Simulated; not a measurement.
# Ba2YbSbCl6 (element-swapped structure): how the settings move a single-point run

Aim: see which settings change the result for Ba2YbSbCl6 (element-swapped structure), by how much, and at what cost.

Method: reference: DFT PBE, plane waves, PAW, scalar-relativistic, no spin polarisation.

1 further run of the same task is left out (it didn't finish).

**1. The structure to begin with**

It takes space group Fm-3m (No. 225, cubic). The conventional cell has a = 9.749 Å, b = 9.749 Å, c = 9.749 Å, α = 90.00°, β = 90.00°, γ = 90.00°. Yb (site symmetry m-3m) has 6 Cl at 2.58 Å as nearest neighbours. Sb (site symmetry m-3m) has 6 Cl at 2.29 Å as nearest neighbours. Cl (site symmetry 4mm) is surrounded by 1 Sb at 2.29 Å and 1 Yb at 2.58 Å. Ba (site symmetry -43m) has 12 Cl at 3.45 Å as nearest neighbours.

As a file:

```cif
data_structure
_symmetry_space_group_name_H-M 'P 1'
_symmetry_Int_Tables_number 1
_cell_length_a 6.8934
_cell_length_b 6.8934
_cell_length_c 6.8934
_cell_angle_alpha 60.000
_cell_angle_beta 60.000
_cell_angle_gamma 60.000
_cell_volume 231.63
loop_
_atom_site_label
_atom_site_type_symbol
_atom_site_fract_x
_atom_site_fract_y
_atom_site_fract_z
_atom_site_occupancy
Yb1 Yb 0.50000 0.50000 0.50000 1
Sb1 Sb 0.00000 0.00000 0.00000 1
Cl1 Cl 0.76500 0.23500 0.23500 1
Cl2 Cl 0.23500 0.76500 0.23500 1
Cl3 Cl 0.23500 0.76500 0.76500 1
Cl4 Cl 0.76500 0.23500 0.76500 1
Cl5 Cl 0.23500 0.23500 0.76500 1
Cl6 Cl 0.76500 0.76500 0.23500 1
Ba1 Ba 0.25000 0.25000 0.25000 1
Ba2 Ba 0.75000 0.75000 0.75000 1
```

**2. Baseline**

input.yaml reads:

```yaml
crystal:
  lattice:
    - [0.0, 4.87438865, 4.87438865]
    - [4.87438865, 0.0, 4.87438865]
    - [4.87438865, 4.87438865, 0.0]
  atoms:
    - { symbol: Yb, position: [0.5, 0.5, 0.5] }
    - { symbol: Sb, position: [0.0, 0.0, 0.0] }
    - { symbol: Cl, position: [0.765, 0.235, 0.235] }
    - { symbol: Cl, position: [0.235, 0.765, 0.235] }
    - { symbol: Cl, position: [0.235, 0.765, 0.765] }
    - { symbol: Cl, position: [0.765, 0.235, 0.765] }
    - { symbol: Cl, position: [0.235, 0.235, 0.765] }
    - { symbol: Cl, position: [0.765, 0.765, 0.235] }
    - { symbol: Ba, position: [0.25, 0.25, 0.25] }
    - { symbol: Ba, position: [0.75, 0.75, 0.75] }
  symmetry: { tolerance: 0.0003 }
kpoints:
  mp_grid: { grid: [3, 3, 3], shift: [0, 0, 0] }
magnetization:
  spin_polarized: false
scf:
  occupations: { method: fermi_dirac, width: 0.017 }
hamiltonian:
  pseudopotentials: { kind: paw }
  xc: pbe
basis:
  ecutwfc: 420
output:
  forces: true
  stress: true
  eigenvalues: true
  write_density: true
  write_potential: true
  elf: true
  volumetric_format: npy
```

Launch:

```console
> dft run input.yaml --threads 1 --pin off --max-ram 2560MiB --backend cpu --events-out ev --progress --plain --runs-dir out
```

What it wrote, cut to the lines that bear on the results:

```text
Warning: RAYON_NUM_THREADS=1 ignored (pool sized by the plan → 1); use --threads N
[...]
Pseudopotentials: kind: paw
Pseudopotential: Yb, paw, valence charge 24, recommended cutoff 420 eV (normal), Yb.paw
Pseudopotential: Sb, paw, valence charge 15, recommended cutoff 420 eV (normal), Sb.paw
Pseudopotential: Cl, paw, valence charge 7, recommended cutoff 420 eV (normal), Cl.paw
Pseudopotential: Ba, paw, valence charge 10, recommended cutoff 420 eV (normal), Ba.paw
Functional definition: PBE
[...]
Crystal: 10 atoms, lattice volume = 231.628 Å³
Basis set: ecut = 420 eV, 4573 PW (Γ), exchange–correlation on 96×96×96 points (8 copies of the dense FFT grid, shifted against one another)
Bands: 61, of which v1, the nominal top of the filled ones, is band 51 counted from 1 (50 counted from 0)
Symmetry: 48 space group operations
Space group: Fm-3m (ITA 225), of the structure as read, at distance tolerance 1.8e-3 Å
k-points: 4 of 27
[...]
SCF iter   1: F=—  HF=-38661.414456 eV  |F-HF|=—  |Δ(HF+E_count)|=         —  Δρ=5.27e-3  dr2=2.47e-1  ethr=1.77e-3  ⟨swp⟩=12.8  Hψ=1316  notcnv=0
[...]
SCF iter   8: F=-38661.362938 eV  HF=-38661.362938 eV  |F-HF|=1.69e-9  |Δ(HF+E_count)|=   3.69e-7  Δρ=3.30e-6  dr2=3.78e-8  ethr=9.90e-11  ⟨swp⟩=15.5  Hψ=2514  notcnv=0
[...]
SCF converged after 8 iterations
Free energy (F): -38661.362938 eV
[...]
E sigma→0 (E₀):  -38661.359878 eV
Entropy (-TS):   -0.006121 eV (-0.612 meV/atom)
Fermi energy:    12.674554 eV
[...]
--- Forces (eV/Å), atoms counted from 1 ---
  atom   1  Yb     0.00000000     0.00000000    -0.00000000
  atom   2  Sb    -0.00000000     0.00000000     0.00000000
  atom   3  Cl     4.58438544     0.00000000    -0.00000000
  atom   4  Cl    -0.00000000     4.58438544     0.00000000
  atom   5  Cl    -4.58438544     0.00000000     0.00000000
  atom   6  Cl    -0.00000000    -4.58438544     0.00000000
  atom   7  Cl     0.00000000     0.00000000     4.58438544
  atom   8  Cl     0.00000000     0.00000000    -4.58438544
[...]
--- Stress (GPa, compression-positive) ---
       20.976613      -0.000000      -0.000000
       -0.000000      20.976613      -0.000000
       -0.000000       0.000000      20.976613
  P = ⅓ Tr σ = 20.9766 GPa (209.766 kbar)
--- Band table (eV) ---
[...]
```

Wall time 5.4 s (1 thread of Arm Neoverse V2, shared host); peak memory 0.51 GiB.

**3. Changing settings: ecutrho_ratio 6**

Changes to input.yaml since step 2:

```diff
@@ -28,2 +28,3 @@
   ecutwfc: 420
+  ecutrho_ratio: 6
 output:
@@ -32,5 +33 @@
   eigenvalues: true
-  write_density: true
-  write_potential: true
-  elf: true
-  volumetric_format: npy
```

Launch:

```console
> dft run input.yaml --threads 1 --pin off --max-ram 2560MiB --backend cpu --events-out ev --progress --plain --runs-dir out
```

What it wrote, cut to the lines that bear on the results:

```text
Warning: RAYON_NUM_THREADS=1 ignored (pool sized by the plan → 1); use --threads N
[...]
Pseudopotentials: kind: paw
Pseudopotential: Yb, paw, valence charge 24, recommended cutoff 420 eV (normal), Yb.paw
Pseudopotential: Sb, paw, valence charge 15, recommended cutoff 420 eV (normal), Sb.paw
Pseudopotential: Cl, paw, valence charge 7, recommended cutoff 420 eV (normal), Cl.paw
Pseudopotential: Ba, paw, valence charge 10, recommended cutoff 420 eV (normal), Ba.paw
Functional definition: PBE
[...]
Crystal: 10 atoms, lattice volume = 231.628 Å³
Basis set: ecut = 420 eV, 4573 PW (Γ), exchange–correlation on 120×120×120 points (8 copies of the dense FFT grid, shifted against one another)
Bands: 61, of which v1, the nominal top of the filled ones, is band 51 counted from 1 (50 counted from 0)
Symmetry: 48 space group operations
[...]
SCF converged after 8 iterations
Free energy (F): -38661.362938 eV
[...]
E sigma→0 (E₀):  -38661.359878 eV
Entropy (-TS):   -0.006121 eV (-0.612 meV/atom)
Fermi energy:    12.674554 eV
[...]
--- Forces (eV/Å), atoms counted from 1 ---
  atom   1  Yb     0.00000000    -0.00000000    -0.00000000
  atom   2  Sb    -0.00000000    -0.00000000    -0.00000000
  atom   3  Cl     4.58438433    -0.00000000    -0.00000000
  atom   4  Cl     0.00000000     4.58438433     0.00000000
  atom   5  Cl    -4.58438433     0.00000000     0.00000000
  atom   6  Cl    -0.00000000    -4.58438433     0.00000000
  atom   7  Cl     0.00000000    -0.00000000     4.58438433
  atom   8  Cl     0.00000000    -0.00000000    -4.58438433
[...]
--- Stress (GPa, compression-positive) ---
       20.976620      -0.000000       0.000000
       -0.000000      20.976620      -0.000000
        0.000000      -0.000000      20.976620
  P = ⅓ Tr σ = 20.9766 GPa (209.766 kbar)
--- Band table (eV) ---
[...]
```

Run time: 4.7 s. Hardware: 1 thread of Arm Neoverse V2, shared host; peak memory 0.61 GiB.

The changed input (numerical grids) leaves the energy the same to the digits printed.

**4. Variant: symmetry.detect false, ecutrho_ratio 6, tolerance left out**

Changes to input.yaml since step 2:

```diff
@@ -16,3 +16,3 @@
     - { symbol: Ba, position: [0.75, 0.75, 0.75] }
-  symmetry: { tolerance: 0.0003 }
+  symmetry: { detect: false }
 kpoints:
@@ -28,2 +28,3 @@
   ecutwfc: 420
+  ecutrho_ratio: 6
 output:
@@ -32,5 +33 @@
   eigenvalues: true
-  write_density: true
-  write_potential: true
-  elf: true
-  volumetric_format: npy
```

Launch:

```console
> dft run input.yaml --threads 1 --pin off --max-ram 2560MiB --backend cpu --events-out ev --progress --plain --runs-dir out
```

What it wrote, cut to the lines that bear on the results:

```text
Warning: RAYON_NUM_THREADS=1 ignored (pool sized by the plan → 1); use --threads N
[...]
Pseudopotentials: kind: paw
Pseudopotential: Yb, paw, valence charge 24, recommended cutoff 420 eV (normal), Yb.paw
Pseudopotential: Sb, paw, valence charge 15, recommended cutoff 420 eV (normal), Sb.paw
Pseudopotential: Cl, paw, valence charge 7, recommended cutoff 420 eV (normal), Cl.paw
Pseudopotential: Ba, paw, valence charge 10, recommended cutoff 420 eV (normal), Ba.paw
Functional definition: PBE
[...]
Crystal: 10 atoms, lattice volume = 231.628 Å³
Basis set: ecut = 420 eV, 4573 PW (Γ), exchange–correlation on 120×120×120 points (8 copies of the dense FFT grid, shifted against one another)
Bands: 61, of which v1, the nominal top of the filled ones, is band 51 counted from 1 (50 counted from 0)
Symmetry: 1 space group operations
k-points: 14 of 27 (time reversal used)
[...]
SCF converged after 9 iterations
Free energy (F): -38661.362938 eV
[...]
E sigma→0 (E₀):  -38661.359878 eV
Entropy (-TS):   -0.006121 eV (-0.612 meV/atom)
Fermi energy:    12.674584 eV
[...]
--- Forces (eV/Å), atoms counted from 1 ---
  atom   1  Yb     0.00000885    -0.00000389     0.00001204
  atom   2  Sb     0.00000120     0.00000087    -0.00000299
  atom   3  Cl     4.58435370    -0.00000020     0.00000050
  atom   4  Cl    -0.00000061     4.58435423     0.00000052
  atom   5  Cl    -4.58435293    -0.00000004     0.00000045
  atom   6  Cl    -0.00000043    -4.58435132     0.00000038
  atom   7  Cl    -0.00000048    -0.00000001     4.58434763
  atom   8  Cl    -0.00000051    -0.00000017    -4.58435802
[...]
--- Stress (GPa, compression-positive) ---
       20.976638      -0.000000       0.000000
       -0.000000      20.976632       0.000000
        0.000000       0.000000      20.976632
  P = ⅓ Tr σ = 20.9766 GPa (209.766 kbar)
--- Band table (eV; the first three rows and the last of 14) ---
[...]
```

It took 22 s on 1 thread of Arm Neoverse V2, shared host; peak memory 0.62 GiB.

The changed input (use of symmetry and numerical grids) leaves the energy the same to the digits printed.

**5. Variant: dispersion d3bj, hubbard.sites [{species: Yb, l: f, u_eff: 3.0}], hubbard.double_counting fll**

Changes to input.yaml since step 2:

```diff
@@ -26,2 +26,4 @@
   xc: pbe
+  dispersion: d3bj
+  hubbard: { sites: [{ species: Yb, l: f, u_eff: 3.0 }], double_counting: fll }
 basis:
```

Launch:

```console
> dft run input.yaml --threads 1 --pin off --max-ram 2560MiB --backend cpu --events-out ev --progress --plain --runs-dir out
```

What it wrote, cut to the lines that bear on the results:

```text
Warning: RAYON_NUM_THREADS=1 ignored (pool sized by the plan → 1); use --threads N
Yb: projections on atomic orbitals take those of the free atom [Kr 4d10] 4f14 5s2 5p6 5d0 6s2, of charge +0.00 (hamiltonian.pseudopotentials.projection_atoms); the dataset's partial waves leave at most 1.5e-4 of an orbital's norm unspanned inside its sphere
Sb: projections on atomic orbitals take those of the free atom [Kr] 4d10 5s2 5p3, of charge +0.00 (hamiltonian.pseudopotentials.projection_atoms); the dataset's partial waves leave at most 3.6e-6 of an orbital's norm unspanned inside its sphere
Cl: projections on atomic orbitals take those of the free atom [Ne] 3s2 3p5, of charge +0.00 (hamiltonian.pseudopotentials.projection_atoms); the dataset's partial waves leave at most 2.1e-7 of an orbital's norm unspanned inside its sphere
[...]
SCF converged after 12 iterations
Free energy (F): -38664.381768 eV
[...]
E sigma→0 (E₀):  -38664.378483 eV
Entropy (-TS):   -0.006571 eV (-0.657 meV/atom)
Fermi energy:    12.684518 eV
[...]
--- Forces (eV/Å), atoms counted from 1 ---
  atom   1  Yb     0.00000000    -0.00000000     0.00000000
  atom   2  Sb    -0.00000000     0.00000000     0.00000000
  atom   3  Cl     4.50617049    -0.00000000     0.00000000
  atom   4  Cl     0.00000000     4.50617049    -0.00000000
  atom   5  Cl    -4.50617049     0.00000000    -0.00000000
  atom   6  Cl    -0.00000000    -4.50617049     0.00000000
  atom   7  Cl     0.00000000    -0.00000000     4.50617049
  atom   8  Cl    -0.00000000     0.00000000    -4.50617049
[...]
--- Stress (GPa, compression-positive) ---
       19.100240       0.000000       0.000000
        0.000000      19.100240       0.000000
       -0.000000       0.000000      19.100240
  P = ⅓ Tr σ = 19.1002 GPa (191.002 kbar)
--- Band table (eV) ---
[...]
Occupation matrices written to <dir>
```

Run time: 10 s. Hardware: 1 thread of Arm Neoverse V2, shared host; peak memory 0.57 GiB.

The energy moves by -301.9 meV/atom, nearly all of it the dispersion term itself (-321.5 meV/atom); that offset belongs to the model and is no gain or loss of stability; the pressure goes from 21.0 to 19.1 GPa and the largest force goes from 4.58 to 4.51 eV/Å.

**6. Side by side**

| run | ending | energy change | pressure (GPa) | gap (eV) | force (eV/Å) | cycles | time |
| --- | --- | --- | --- | --- | --- | --- | --- |
| reference | converged | 0 | 21.0 | 0.00 | 4.58 | 8 | 5.4 s |
| 1: ecutrho_ratio 6 | converged | 0.0 meV/atom | 21.0 | 0.00 | 4.58 | 8 | 4.7 s |
| 2: symmetry.detect false, ecutrho_ratio 6, tolerance left out | converged | 0.0 meV/atom | 21.0 | 0.00 | 4.58 | 9 | 22 s |
| 3: dispersion d3bj, hubbard.sites [{species: Yb, l: f, u_eff: 3.0}], hubbard.double_counting fll | converged | -301.9 meV/atom (U changed: no physical gain or loss) (offset of the dispersion model) | 19.1 | 0.00 | 4.51 | 12 | 10 s |

Times don't compare one to one where runs were asked for different outputs or read a saved state (see the inputs); cycles may leave out searches for a lower state.

Residual by cycle in the longest SCF loop of each run; runs are numbered as in the table. The quantity is the density residual dr2, in eV.

| cycle | reference | run 1 | run 2 | run 3 |
| --- | --- | --- | --- | --- |
| 1 | 0.247 | 0.247 | 0.252 | 19.9 |
| 2 | 0.0547 | 0.0547 | 0.0555 | 4.15 |
| 3 | 0.0021 | 0.0021 | 0.00414 | 1.71 |
| 4 | 3.9e-4 | 3.9e-4 | 9.0e-4 | 0.126 |
| 5 | 1.2e-4 | 1.2e-4 | 1.0e-4 | 0.0128 |
| 6 | 2.7e-5 | 2.7e-5 | 1.6e-5 | 0.0035 |
| 7 | 2.4e-6 | 2.4e-6 | 9.1e-7 | 0.00199 |
| 8 | 3.8e-8 | 3.8e-8 | 6.3e-8 | 4.9e-4 |
| 9 | - | - | 3.3e-9 | 1.8e-5 |
| 10 | - | - | - | 3.6e-7 |
| 11 | - | - | - | 1.4e-7 |
| 12 | - | - | - | 2.1e-9 |

**Reading.** Of the converged runs whose energies compare with the reference's, none moves it noticeably. A changed U is a change of model: its shifts are not errors of convergence. The structure is not at rest: the sound run finds 21 GPa, so these are no properties of the relaxed crystal. 

Caveats on the reference run: it has no spin polarisation, so a magnetic state may lie lower; its f shells have neither a U nor exact exchange and are poorly placed; its mesh is coarse for a cell with so small a gap or none; the structure is made up and not relaxed.
